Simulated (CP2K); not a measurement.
# GFN1-xTB run of AlNH2Cl2 (AlCl2(NH2))

What is the energy difference between two shapes of AlNH2Cl2 (AlCl2(NH2)) at GFN1-xTB? 

Program for the calculation: CP2K 2026.2.

3 further runs of the same task are left out: 3 set aside as unsound or not needed.

**1. The molecule**

The species is AlNH2Cl2 (6 atoms), meant as a singlet with charge 0. As SMILES, `[NH2][Al]([Cl])[Cl]`. Geometry: a GFN2-xTB relaxation, a rough one for these elements and not checked as a minimum.

Bond lengths: Al1–Cl2 2.028 Å, Al1–Cl3 2.027 Å, Al1–N4 1.775 Å, N4–H5 1.010 Å, N4–H6 1.010 Å. Angles: Cl2–Al1–Cl3 121.5°, Cl2–Al1–N4 119.1°, Cl3–Al1–N4 119.4°, Al1–N4–H5 125.8°, Al1–N4–H6 125.0°, H5–N4–H6 109.2°.

**2. Energy and gradient at GFN1-xTB**

The input, molecule.xyz:

```xyz
6

Al     0.371300     0.654110     0.005550
Cl     2.377220     0.641560     0.301140
Cl    -0.647950     2.385000    -0.268820
N     -0.509120    -0.887100    -0.010840
H     -1.504150    -0.997760    -0.142990
H     -0.087300    -1.795820     0.115960
```

The input, qs.inp:

```
&GLOBAL
    PROJECT qs
    RUN_TYPE ENERGY_FORCE
    PRINT_LEVEL MEDIUM
&END GLOBAL
&FORCE_EVAL
    METHOD QUICKSTEP
    &DFT
        CHARGE 0
        MULTIPLICITY 1
        &QS
            METHOD XTB
            EPS_DEFAULT 1.0E-10
            &XTB
                GFN_TYPE 1
                CHECK_ATOMIC_CHARGES F
            &END XTB
        &END QS
        ! no periodic images
        &POISSON
            PERIODIC NONE
            POISSON_SOLVER ANALYTIC
        &END POISSON
        &SCF
            SCF_GUESS ATOMIC
            EPS_SCF 1.0E-07
            MAX_SCF 100
            &DIAGONALIZATION
                ALGORITHM STANDARD
            &END DIAGONALIZATION
            &MIXING
                METHOD BROYDEN_MIXING
                ALPHA 0.4
                NBUFFER 8
            &END MIXING
        &END SCF
        &PRINT
            &MOMENTS
                PERIODIC F
                REFERENCE COM
                MAX_MOMENT 1
            &END MOMENTS
            &MO ON
                ENERGIES T
                OCCUPATION_NUMBERS T
                NDIGITS 6
                &EACH
                    QS_SCF 0
                &END EACH
                ADD_LAST NUMERIC
            &END MO
            &HIRSHFELD OFF
            &END HIRSHFELD
        &END PRINT
    &END DFT
    ! atoms, cell and kinds
    &SUBSYS
        &CELL
            ABC [angstrom] 19.9 20.2 16.6
            PERIODIC NONE
        &END CELL
        &TOPOLOGY
            COORD_FILE_NAME molecule.xyz
            COORD_FILE_FORMAT XYZ
            &CENTER_COORDINATES
            &END CENTER_COORDINATES
        &END TOPOLOGY
    &END SUBSYS
    &PRINT
        &FORCES ON
        &END FORCES
    &END PRINT
&END FORCE_EVAL
```

Command:

```console
$ OMP_NUM_THREADS=1 cp2k.psmp -i qs.inp > qs.out 2>&1
```

The log of the run:

```text
CP2K| version string:                                       CP2K version 2026.2
[...]
 GLOBAL| Method name                                                        CP2K
[...]
 GLOBAL| Run type                                                   ENERGY_FORCE
[...]
                             - Atoms:                                          6
[...]
                             - Spherical basis functions:                     35
[...]
 Number of electrons:                                                         24
[...]
     1 NoMix/Diag. 0.40E+00    0.0     0.84059430       -14.1786873158 -1.42E+01
[...]
    72 Broy./Diag. 0.40E+00    0.0     0.00000005       -14.2429058369 -1.18E-07
  *** SCF run converged in    72 steps ***
[...]
 TB_DIPOLE| Moment [Debye]         -0.73778032      -1.29274557      -0.01087815
 TB_DIPOLE| Derivative [a.u.]       0.00000000       0.00000000       0.00000000
[...]
 ENERGY| Total FORCE_EVAL ( QS ) energy [hartree]            -14.242905861974418
 FORCES| Atomic forces [hartree/bohr]
 FORCES|   Atom     x               y               z               |f|
 FORCES|      1 -7.93396092E-03 -1.38014310E-02 -1.05497011E-04   1.59197476E-02
 FORCES|      2  1.43735276E-02  4.44189441E-04  2.04788469E-03   1.45254752E-02
 FORCES|      3 -6.91380609E-03  1.27303151E-02 -1.94255042E-03   1.46162628E-02
 FORCES|      4 -4.26948929E-04 -9.61868347E-04 -8.50845775E-06   1.05240130E-03
 FORCES|      5  1.24723946E-03  5.19283643E-04  1.14489505E-04   1.35586490E-03
 FORCES|      6 -3.46051100E-04  1.06951119E-03 -1.05818307E-04   1.12907177E-03
 FORCES| Sum    -7.86046575E-17 -1.11022302E-16  7.50810004E-18
 FORCES| Total atomic force                                       1.36238817E-16
[...]
```

Wall time 1.1 s (1 thread of Intel Xeon Platinum 8375C at 2.90GHz (Ice Lake), shared host); peak memory 0.19 GiB.

**3. The distorted shape, same level**

The input, molecule.xyz:

```xyz
6

Al     0.430535     0.630190     0.002738
Cl     2.355503     0.556050     0.293736
Cl    -0.657865     2.349139    -0.235845
N     -0.436986    -0.904211     0.021917
H     -1.561272    -1.050489    -0.078081
H     -0.072259    -1.795169     0.138130
```

The input, run.inp:

```
&global
  project run
  run_type ENERGY_FORCE
  print_level MEDIUM
&end global

&force_eval
  method QS
  &dft
    charge 0
    multiplicity 1
    &qs
      method XTB
      eps_default 1.0E-10
      &xtb
        gfn_type 1
        check_atomic_charges F
      &end xtb
    &end qs
    ! isolated system
    &poisson
      periodic NONE
      poisson_solver ANALYTIC
    &end poisson
    &scf
      scf_guess ATOMIC
      eps_scf 1.0E-07
      max_scf 100
      &diagonalization
        algorithm STANDARD
      &end diagonalization
      &mixing
        method BROYDEN_MIXING
        alpha 0.4
        nbuffer 8
      &end mixing
    &end scf
    &print
      &moments
        periodic F
        reference COM
        max_moment 1
      &end moments
      &mo ON
        energies T
        occupation_numbers T
        ndigits 6
        &each
          qs_scf 0
        &end each
        add_last NUMERIC
      &end mo
      &hirshfeld OFF
      &end hirshfeld
    &end print
  &end dft
  &subsys
    &cell
      abc [angstrom] 19.9 20.1 16.5
      periodic NONE
    &end cell
    &topology
      coord_file_name molecule.xyz
      coord_file_format XYZ
      &center_coordinates
      &end center_coordinates
    &end topology
  &end subsys
  ! extra output
  &print
    &forces ON
    &end forces
  &end print
&end force_eval
```

Command:

```console
$ OMP_NUM_THREADS=1 cp2k.psmp run.inp > run.out
```

The log of the run:

```text
CP2K| version string:                                       CP2K version 2026.2
[...]
 GLOBAL| Method name                                                        CP2K
[...]
 GLOBAL| Run type                                                   ENERGY_FORCE
[...]
                             - Atoms:                                          6
[...]
                             - Spherical basis functions:                     35
[...]
 Number of electrons:                                                         24
[...]
     1 NoMix/Diag. 0.40E+00    0.0     0.77575970       -14.1601911562 -1.42E+01
[...]
    53 Broy./Diag. 0.40E+00    0.0     0.00000004       -14.2270379825  8.95E-09
  *** SCF run converged in    53 steps ***
[...]
 TB_DIPOLE| Moment [Debye]         -0.33952641      -1.30631459       0.03104569
 TB_DIPOLE| Derivative [a.u.]       0.00000000       0.00000000       0.00000000
[...]
 ENERGY| Total FORCE_EVAL ( QS ) energy [hartree]            -14.227037971936857
 FORCES| Atomic forces [hartree/bohr]
 FORCES|   Atom     x               y               z               |f|
 FORCES|      1 -4.73281828E-02 -3.86692356E-03 -5.79557634E-03   4.78382555E-02
 FORCES|      2  5.32516657E-02  8.58153208E-04  7.32677361E-03   5.37601892E-02
 FORCES|      3 -2.64336131E-03  6.84847648E-03 -1.08154782E-03   7.42015733E-03
 FORCES|      4 -8.53553208E-02  1.77853356E-02 -1.01994263E-02   8.77831262E-02
 FORCES|      5  6.55789035E-02  1.16795101E-02  5.24095084E-03   6.68166978E-02
 FORCES|      6  1.64962956E-02 -3.33045518E-02  4.50882605E-03   3.74386225E-02
 FORCES| Sum    -6.93889390E-18  2.08166817E-17  2.94902991E-17
 FORCES| Total atomic force                                       3.67581314E-17
[...]
```

Run time: 1.1 s. Hardware: 1 thread of Intel Xeon Platinum 8375C at 2.90GHz (Ice Lake), shared host; peak memory 0.19 GiB.

**4. Summary of results**

At GFN1-xTB:

| quantity | value |
| --- | --- |
| first shape: total energy | -14.24291 Eh |
| first shape: dipole moment (from atomic charges alone) | 1.49 D |
| first shape: HOMO energy | -11.15 eV |
| first shape: dispersion energy | -5.50 kJ/mol |
| first shape: largest force on an atom | 0.819 eV/Å |
| distorted shape: total energy | -14.22704 Eh |
| distorted shape: dipole moment (from atomic charges alone) | 1.35 D |
| distorted shape: HOMO energy | -11.06 eV |
| distorted shape: dispersion energy | -5.52 kJ/mol |
| distorted shape: largest force on an atom | 4.514 eV/Å |
| energy change with the atoms displaced | 0.432 eV |

What this shows: With the atoms displaced the energy rises by 0.43 eV (10.0 kcal/mol). The first shape isn't relaxed at this level, so the change isn't measured from a minimum. The largest force (first shape) is 0.82 eV/Å: the shape isn't a stationary point for this species at this level. The dipole (first shape) comes from point charges on the atoms alone, without atomic dipoles, so it is partial. The dipole (distorted shape) comes from point charges on the atoms alone, without atomic dipoles, so it is partial.
